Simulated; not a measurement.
**ZrMoC2: energies, forces and stress near the listed structure**

How do energy, forces, pressure and gap of ZrMoC2 change under further strains and shifts, swapped elements? Each case is one self-consistent run.

Computed with an electronic-structure code (DFT PBEsol, scalar-relativistic, plane waves, PAW, unless a step's input says otherwise).

## 1. The starting structure

Symmetry: R-3m, No. 166, trigonal system. The conventional cell has a = 3.201 Å, b = 3.201 Å, c = 15.757 Å, α = 90.00°, β = 90.00°, γ = 120.00°. Zr (site symmetry -3m) is surrounded by 6 C at 2.32 Å. Around Mo (site symmetry -3m) lie 6 C at 2.22 Å. C (site symmetry 3m) is surrounded by 3 Mo at 2.22 Å and 3 Zr at 2.32 Å.

Structure file:

```xyz
4
Lattice="1.6007 0.9242 5.2524 -1.6007 0.9242 5.2524 0.0000 -1.8484 5.2524" Properties=species:S:1:pos:R:3 pbc="T T T"
Zr    0.0000    0.0000    7.8785
Mo    0.0000    0.0000    0.0000
C     0.0000    0.0000    4.0282
C     0.0000    0.0000   11.7289
```

The structure comes from the Materials Project (structure only).

## 2. A change within the space group

The change: strain xx, yy, zz, yz, xz, xy = -3.3, -3.3, -1.8, +0.0, +0.0, +0.0 %; atoms moved by 0.06 Å root mean square, at most 0.08 Å.

input.yaml

```yaml
crystal:
  lattice:
    - [1.5476251302, 0.8935217854, 5.1569169288]
    - [-1.5476251302, 0.8935217854, 5.1569169288]
    - [0.0, -1.787043571, 5.1569169288]
  atoms:
    - { symbol: Zr, position: [0.5, 0.5, 0.5] }
    - { symbol: Mo, position: [0.0, 0.0, 0.0] }
    - { symbol: C, position: [0.2610260676, 0.2610260676, 0.2610260676] }
    - { symbol: C, position: [0.7389739324, 0.7389739324, 0.7389739324] }
basis:
  ecutwfc: 420
kpoints:
  mp_grid: { grid: [15, 15, 15] }
hamiltonian:
  xc: pbesol
scf:
  occupations: { method: gaussian, width: 0.1 }
output:
  forces: true
  stress: true
  eigenvalues: true
```

Started as:

```console
dft run input.yaml --threads 1 --pin off --max-ram 1331MiB --backend cpu --events-out ev --progress --plain --runs-dir out
```

Output (excerpt; [...] marks lines left out):

```text
Warning: RAYON_NUM_THREADS=1 ignored (pool sized by the plan → 1); use --threads N
[...]
Pseudopotentials: kind: paw
Pseudopotential: Zr, paw, valence charge 12, recommended cutoff 420 eV (normal), Zr.paw
Pseudopotential: Mo, paw, valence charge 14, recommended cutoff 420 eV (normal), Mo.paw
Pseudopotential: C, paw, valence charge 4, recommended cutoff 420 eV (normal), C.paw
Functional definition: PBEsol
[...]
Crystal: 4 atoms, lattice volume = 42.787 Å³
Basis set: ecut = 420 eV, 833 PW (Γ), FFT grids on a1−a3, a2−a3, a3, exchange–correlation on 48×48×80 points (8 copies of the dense FFT grid, shifted against one another)
Bands: 21, of which v1, the nominal top of the filled ones, is band 17 counted from 1 (16 counted from 0)
Symmetry: 12 space group operations
Space group: R-3m (ITA 166), of the structure as read, at distance tolerance 3.5e-5 Å
k-points: 344 of 3375
[...]
SCF iter   1: F=—  HF=-9521.146861 eV  |F-HF|=—  |Δ(HF+E_count)|=         —  Δρ=1.10e-2  dr2=4.81e-2  ethr=1.77e-3  ⟨swp⟩=5.0  Hψ=32059  notcnv=0
[...]
SCF iter   6: F=-9521.136263 eV  HF=-9521.136263 eV  |F-HF|=1.60e-9  |Δ(HF+E_count)|=   2.44e-8  Δρ=3.45e-6  dr2=4.35e-9  ethr=2.94e-10  ⟨swp⟩=4.6  Hψ=27607  notcnv=0
the search or the solves at the SCF's close seem to have found levels that the self-consistency loop had missed (the run counts 1). By its estimate they hold under 1e-12 electrons; where the run keeps them, the occupations were computed again with them
[...]
SCF converged after 6 iterations
Free energy (F): -9521.136263 eV
[...]
E sigma→0 (E₀):  -9521.133173 eV
Entropy (-TS):   -0.006180 eV (-1.545 meV/atom)
Fermi energy:    19.421334 eV
[...]
--- Forces (eV/Å), atoms counted from 1 ---
  atom   1  Zr    -0.00000000     0.00000000     0.00000000
  atom   2  Mo     0.00000000     0.00000000     0.00000000
  atom   3  C      0.00000000     0.00000000    -1.95637795
  atom   4  C      0.00000000    -0.00000000     1.95637795
[...]
--- Stress (GPa, compression-positive) ---
       20.577557       0.000000       0.000000
        0.000000      20.577557       0.000000
        0.000000       0.000000      13.353421
  P = ⅓ Tr σ = 18.1695 GPa (181.695 kbar)
--- Band table (eV; the first three rows and the last of 344) ---
  k-point 0: bands = ["-42.3842", "-29.2376", "-16.5254", "-16.3835", "-16.3835", "-7.6212", "-6.8328", "-6.8328", "5.6696", "9.9110", "11.7345", "13.7230", "13.7230", "17.9132", "17.9132", "18.0854", "19.2477", "19.3585", "19.3585", "20.2704", "20.2704"]
[...]
```

It took 9.5 s on 1 thread of an x86-64 CPU, shared host; peak memory 0.62 GiB.

## 3. A change within a subgroup

What differs from the listed cell: strain xx, yy, zz, yz, xz, xy = -3.3, +0.3, +7.5, -2.2, +1.6, +0.0 %; atoms moved by 0.06 Å root mean square, at most 0.08 Å.

input.yaml

```yaml
crystal:
  lattice:
    - [1.6297487548, 0.8116301078, 5.6501003272]
    - [-1.4660777651, 0.8125265116, 5.6000617872]
    - [0.0826118033, -1.9676604513, 5.6855222152]
  atoms:
    - { symbol: Zr, position: [0.5, 0.5, 0.5] }
    - { symbol: Mo, position: [0.0, 0.0, 0.0] }
    - { symbol: C, position: [0.2670867197, 0.2363584244, 0.2503230914] }
    - { symbol: C, position: [0.7329132803, 0.7636415756, 0.7496769086] }
basis:
  ecutwfc: 420
kpoints:
  mp_grid: { grid: [14, 14, 14] }
hamiltonian:
  xc: pbesol
scf:
  occupations: { method: gaussian, width: 0.1 }
output:
  forces: true
  stress: true
  eigenvalues: true
```

Started as:

```console
dft run input.yaml --threads 1 --pin off --max-ram 1331MiB --backend cpu --events-out ev --progress --plain --runs-dir out
```

Output (excerpt; [...] marks lines left out):

```text
Warning: RAYON_NUM_THREADS=1 ignored (pool sized by the plan → 1); use --threads N
[...]
Pseudopotentials: kind: paw
Pseudopotential: Zr, paw, valence charge 12, recommended cutoff 420 eV (normal), Zr.paw
Pseudopotential: Mo, paw, valence charge 14, recommended cutoff 420 eV (normal), Mo.paw
Pseudopotential: C, paw, valence charge 4, recommended cutoff 420 eV (normal), C.paw
Functional definition: PBEsol
[...]
Crystal: 4 atoms, lattice volume = 48.548 Å³
Basis set: ecut = 420 eV, 955 PW (Γ), FFT grids on a1−a2, a1−a3, a2, exchange–correlation on 48×48×80 points (8 copies of the dense FFT grid, shifted against one another)
Bands: 21, of which v1, the nominal top of the filled ones, is band 17 counted from 1 (16 counted from 0)
Symmetry: 2 space group operations
Space group: P-1 (ITA 2), of the structure as read, at distance tolerance 3.6e-5 Å
k-points: 1376 of 2744
[...]
SCF iter   1: F=—  HF=-9520.719904 eV  |F-HF|=—  |Δ(HF+E_count)|=         —  Δρ=7.63e-3  dr2=2.66e-2  ethr=1.77e-3  ⟨swp⟩=5.0  Hψ=117768  notcnv=0
[...]
SCF iter   6: F=-9520.715017 eV  HF=-9520.715017 eV  |F-HF|=3.09e-9  |Δ(HF+E_count)|=   2.48e-8  Δρ=4.08e-6  dr2=7.74e-9  ethr=2.94e-10  ⟨swp⟩=4.2  Hψ=92713  notcnv=0
[...]
SCF converged after 6 iterations
Free energy (F): -9520.715017 eV
[...]
E sigma→0 (E₀):  -9520.711785 eV
Entropy (-TS):   -0.006464 eV (-1.616 meV/atom)
Fermi energy:    16.723063 eV
[...]
--- Forces (eV/Å), atoms counted from 1 ---
  atom   1  Zr     0.00000000     0.00000000     0.00000000
  atom   2  Mo     0.00000000     0.00000000     0.00000000
  atom   3  C     -0.67120986     0.19892298     1.27357368
  atom   4  C      0.67120986    -0.19892298    -1.27357368
[...]
--- Stress (GPa, compression-positive) ---
       -0.359078      -1.942850      -6.061214
       -1.942850     -13.919813       7.060206
       -6.061214       7.060206     -36.796016
  P = ⅓ Tr σ = -17.0250 GPa (-170.250 kbar)
--- Band table (eV; the first three rows and the last of 1376) ---
[... band rows left out ...]
[...]
```

Wall time 30 s (1 thread of an x86-64 CPU, shared host); peak memory 1.3 GiB.

## 4. Substitution of an element, cell strained: Zr → Ti, first probe

Against the listed cell: Ti takes all sites of Zr, and lengths are scaled by 0.981 as a first guess of the size; strain xx, yy, zz, yz, xz, xy = +7.8, +7.8, -1.2, +0.0, +0.0, +0.0 %; atoms moved by 0.25 Å root mean square, at most 0.35 Å.

input.yaml

```yaml
crystal:
  lattice:
    - [1.6928030414, 0.9773402916, 5.090628641]
    - [-1.6928030414, 0.9773402916, 5.090628641]
    - [0.0, -1.9546805832, 5.090628641]
  atoms:
    - { symbol: Ti, position: [0.5, 0.5, 0.5] }
    - { symbol: Mo, position: [0.0, 0.0, 0.0] }
    - { symbol: C, position: [0.2332032185, 0.2332032185, 0.2332032185] }
    - { symbol: C, position: [0.7667967815, 0.7667967815, 0.7667967815] }
basis:
  ecutwfc: 420
kpoints:
  mp_grid: { grid: [6, 6, 6] }
hamiltonian:
  xc: pbesol
scf:
  occupations: { method: gaussian, width: 0.1 }
output:
  forces: true
  stress: true
  eigenvalues: true
```

Started as:

```console
dft run input.yaml --threads 1 --pin off --max-ram 1331MiB --backend cpu --events-out ev --progress --plain --runs-dir out
```

Output (excerpt; [...] marks lines left out):

```text
Warning: RAYON_NUM_THREADS=1 ignored (pool sized by the plan → 1); use --threads N
[...]
Pseudopotentials: kind: paw
Pseudopotential: Ti, paw, valence charge 12, recommended cutoff 420 eV (normal), Ti.paw
Pseudopotential: Mo, paw, valence charge 14, recommended cutoff 420 eV (normal), Mo.paw
Pseudopotential: C, paw, valence charge 4, recommended cutoff 420 eV (normal), C.paw
Functional definition: PBEsol
[...]
Crystal: 4 atoms, lattice volume = 50.533 Å³
Basis set: ecut = 420 eV, 1007 PW (Γ), FFT grids on a1−a3, a2−a3, a3, exchange–correlation on 48×48×80 points (8 copies of the dense FFT grid, shifted against one another)
Bands: 21, of which v1, the nominal top of the filled ones, is band 17 counted from 1 (16 counted from 0)
Symmetry: 12 space group operations
Space group: R-3m (ITA 166), of the structure as read, at distance tolerance 3.7e-5 Å
k-points: 32 of 216
[...]
SCF iter   1: F=—  HF=-7863.780827 eV  |F-HF|=—  |Δ(HF+E_count)|=         —  Δρ=1.09e-2  dr2=9.29e-2  ethr=1.77e-3  ⟨swp⟩=4.4  Hψ=2533  notcnv=0
[...]
SCF iter   7: F=-7863.765967 eV  HF=-7863.765967 eV  |F-HF|=7.05e-9  |Δ(HF+E_count)|=   2.69e-8  Δρ=3.58e-6  dr2=1.08e-8  ethr=2.94e-10  ⟨swp⟩=4.2  Hψ=2104  notcnv=0
[...]
SCF converged after 7 iterations
Free energy (F): -7863.765967 eV
[...]
E sigma→0 (E₀):  -7863.760555 eV
Entropy (-TS):   -0.010825 eV (-2.706 meV/atom)
Fermi energy:    13.536891 eV
[...]
--- Forces (eV/Å), atoms counted from 1 ---
  atom   1  Ti    -0.00000000    -0.00000000    -0.00000000
  atom   2  Mo     0.00000000     0.00000000     0.00000000
  atom   3  C     -0.00000000    -0.00000000     3.46757969
  atom   4  C     -0.00000000     0.00000000    -3.46757969
[...]
--- Stress (GPa, compression-positive) ---
      -49.401310       0.000000       0.000000
        0.000000     -49.401310       0.000000
        0.000000       0.000000     -28.254290
  P = ⅓ Tr σ = -42.3523 GPa (-423.523 kbar)
--- Band table (eV; the first three rows and the last of 32) ---
[... band rows left out ...]
[...]
```

Wall time 1.2 s (1 thread of an x86-64 CPU, shared host); peak memory 0.41 GiB.

## 5. Substitution of an element, cell strained: Zr → Ti

input.yaml: that of step 4 with these lines changed.

```diff
@@ -13,3 +13,3 @@
 kpoints:
-  mp_grid: { grid: [6, 6, 6] }
+  mp_grid: { grid: [15, 15, 15] }
 hamiltonian:
```

Started as:

```console
dft run input.yaml --threads 1 --pin off --max-ram 1331MiB --backend cpu --events-out ev --progress --plain --runs-dir out
```

Output (excerpt; [...] marks lines left out):

```text
Warning: RAYON_NUM_THREADS=1 ignored (pool sized by the plan → 1); use --threads N
[...]
Pseudopotentials: kind: paw
Pseudopotential: Ti, paw, valence charge 12, recommended cutoff 420 eV (normal), Ti.paw
Pseudopotential: Mo, paw, valence charge 14, recommended cutoff 420 eV (normal), Mo.paw
Pseudopotential: C, paw, valence charge 4, recommended cutoff 420 eV (normal), C.paw
Functional definition: PBEsol
[...]
Crystal: 4 atoms, lattice volume = 50.533 Å³
Basis set: ecut = 420 eV, 1007 PW (Γ), FFT grids on a1−a3, a2−a3, a3, exchange–correlation on 48×48×80 points (8 copies of the dense FFT grid, shifted against one another)
Bands: 21, of which v1, the nominal top of the filled ones, is band 17 counted from 1 (16 counted from 0)
Symmetry: 12 space group operations
Space group: R-3m (ITA 166), of the structure as read, at distance tolerance 3.7e-5 Å
k-points: 344 of 3375
[...]
SCF iter   1: F=—  HF=-7863.763698 eV  |F-HF|=—  |Δ(HF+E_count)|=         —  Δρ=1.09e-2  dr2=9.39e-2  ethr=1.77e-3  ⟨swp⟩=4.3  Hψ=27034  notcnv=0
[...]
SCF iter   7: F=-7863.749197 eV  HF=-7863.749197 eV  |F-HF|=6.85e-9  |Δ(HF+E_count)|=   2.93e-8  Δρ=3.35e-6  dr2=1.02e-8  ethr=2.94e-10  ⟨swp⟩=4.3  Hψ=22720  notcnv=0
[...]
SCF converged after 7 iterations
Free energy (F): -7863.749197 eV
[...]
E sigma→0 (E₀):  -7863.743236 eV
Entropy (-TS):   -0.011924 eV (-2.981 meV/atom)
Fermi energy:    13.474743 eV
[...]
--- Forces (eV/Å), atoms counted from 1 ---
  atom   1  Ti    -0.00000000     0.00000000     0.00000000
  atom   2  Mo     0.00000000    -0.00000000    -0.00000000
  atom   3  C      0.00000000    -0.00000000     3.45104130
  atom   4  C     -0.00000000     0.00000000    -3.45104130
[...]
--- Stress (GPa, compression-positive) ---
      -49.092658       0.000000       0.000000
        0.000000     -49.092658       0.000000
        0.000000       0.000000     -28.610656
  P = ⅓ Tr σ = -42.2653 GPa (-422.653 kbar)
--- Band table (eV; the first three rows and the last of 344) ---
[... band rows left out ...]
[...]
```

Run time: 8.2 s. Hardware: 1 thread of an x86-64 CPU, shared host; peak memory 0.63 GiB.

## 6. A distortion of lower symmetry

The change: strain xx, yy, zz, yz, xz, xy = -0.7, -2.2, -1.0, -1.3, -0.6, +2.0 %; atoms moved by 0.10 Å root mean square, at most 0.14 Å.

input.yaml

```yaml
crystal:
  lattice:
    - [1.5761142573, 0.8653683857, 5.1779210105]
    - [-1.6044864492, 0.8013395438, 5.1978339803]
    - [-0.0696366996, -1.8794281924, 5.2253066529]
  atoms:
    - { symbol: Zr, position: [0.5, 0.5, 0.5] }
    - { symbol: Mo, position: [0.0, 0.0, 0.0] }
    - { symbol: C, position: [0.2445341618, 0.2227535699, 0.2789888261] }
    - { symbol: C, position: [0.7554658382, 0.7772464301, 0.7210111739] }
basis:
  ecutwfc: 420
kpoints:
  mp_grid: { grid: [14, 14, 14] }
hamiltonian:
  xc: pbesol
scf:
  occupations: { method: gaussian, width: 0.1 }
output:
  forces: true
  stress: true
  eigenvalues: true
```

Started as:

```console
dft run input.yaml --threads 1 --pin off --max-ram 1331MiB --backend cpu --events-out ev --progress --plain --runs-dir out
```

Output (excerpt; [...] marks lines left out):

```text
Warning: RAYON_NUM_THREADS=1 ignored (pool sized by the plan → 1); use --threads N
[...]
Pseudopotentials: kind: paw
Pseudopotential: Zr, paw, valence charge 12, recommended cutoff 420 eV (normal), Zr.paw
Pseudopotential: Mo, paw, valence charge 14, recommended cutoff 420 eV (normal), Mo.paw
Pseudopotential: C, paw, valence charge 4, recommended cutoff 420 eV (normal), C.paw
Functional definition: PBEsol
[...]
Crystal: 4 atoms, lattice volume = 44.842 Å³
Basis set: ecut = 420 eV, 869 PW (Γ), FFT grids on a1−a2, a2−a3, a1, exchange–correlation on 48×48×80 points (8 copies of the dense FFT grid, shifted against one another)
Bands: 21, of which v1, the nominal top of the filled ones, is band 17 counted from 1 (16 counted from 0)
Symmetry: 2 space group operations
Space group: P-1 (ITA 2), of the structure as read, at distance tolerance 3.6e-5 Å
k-points: 1376 of 2744
[...]
SCF iter   1: F=—  HF=-9521.023869 eV  |F-HF|=—  |Δ(HF+E_count)|=         —  Δρ=8.73e-3  dr2=3.53e-2  ethr=1.77e-3  ⟨swp⟩=5.0  Hψ=125057  notcnv=0
[...]
SCF iter   6: F=-9521.016114 eV  HF=-9521.016114 eV  |F-HF|=2.12e-9  |Δ(HF+E_count)|=   2.82e-8  Δρ=3.31e-6  dr2=5.04e-9  ethr=2.94e-10  ⟨swp⟩=4.5  Hψ=100970  notcnv=0
[...]
SCF converged after 6 iterations
Free energy (F): -9521.016114 eV
[...]
E sigma→0 (E₀):  -9521.012703 eV
Entropy (-TS):   -0.006820 eV (-1.705 meV/atom)
Fermi energy:    18.169620 eV
[...]
--- Forces (eV/Å), atoms counted from 1 ---
  atom   1  Zr     0.00000000     0.00000000     0.00000000
  atom   2  Mo     0.00000000     0.00000000     0.00000000
  atom   3  C     -0.68672075     1.21439668     2.23749807
  atom   4  C      0.68672075    -1.21439668    -2.23749807
[...]
--- Stress (GPa, compression-positive) ---
        4.835322      -8.982143      -0.811019
       -8.982143       2.702079       7.190393
       -0.811018       7.190393       1.743014
  P = ⅓ Tr σ = 3.0935 GPa (30.935 kbar)
--- Band table (eV; the first three rows and the last of 1376) ---
[... band rows left out ...]
[...]
```

Wall time 30 s (1 thread of an x86-64 CPU, shared host); peak memory 1.3 GiB.

Sizes of the forces (eV/Å): Zr1 0.00, Mo2 0.00, C3 2.64, C4 2.64.

## 7. Results

```
step                                                case  energy (meV/atom)  pressure (GPa)  largest force (eV/Å)  gap on the mesh (eV)
   2                     a change within the space group               +0.0            18.2                  1.96                  0.00
   3                          a change within a subgroup            +105.3*           -17.0                  1.45                  0.00
   5  substitution of an element, cell strained: Zr → Ti                n/a           -42.3                  3.45                  0.00
   6                      a distortion of lower symmetry             +30.1*             3.1                  2.64                  0.00
```

Energies are counted from step 2, with the smearing taken to zero; a star marks another k mesh, which can shift energies by itself, so starred rows don't rank against the others. Other atoms or functionals have another zero of energy (n/a). A gap of 0.00 means none on the mesh at this level.

What this shows: Among the distorted cells of the listed formula and level the largest force, 2.64 eV/Å, comes in step 6, shared by 2 atoms. The distorted cells of the listed formula and level show no gap on the mesh.
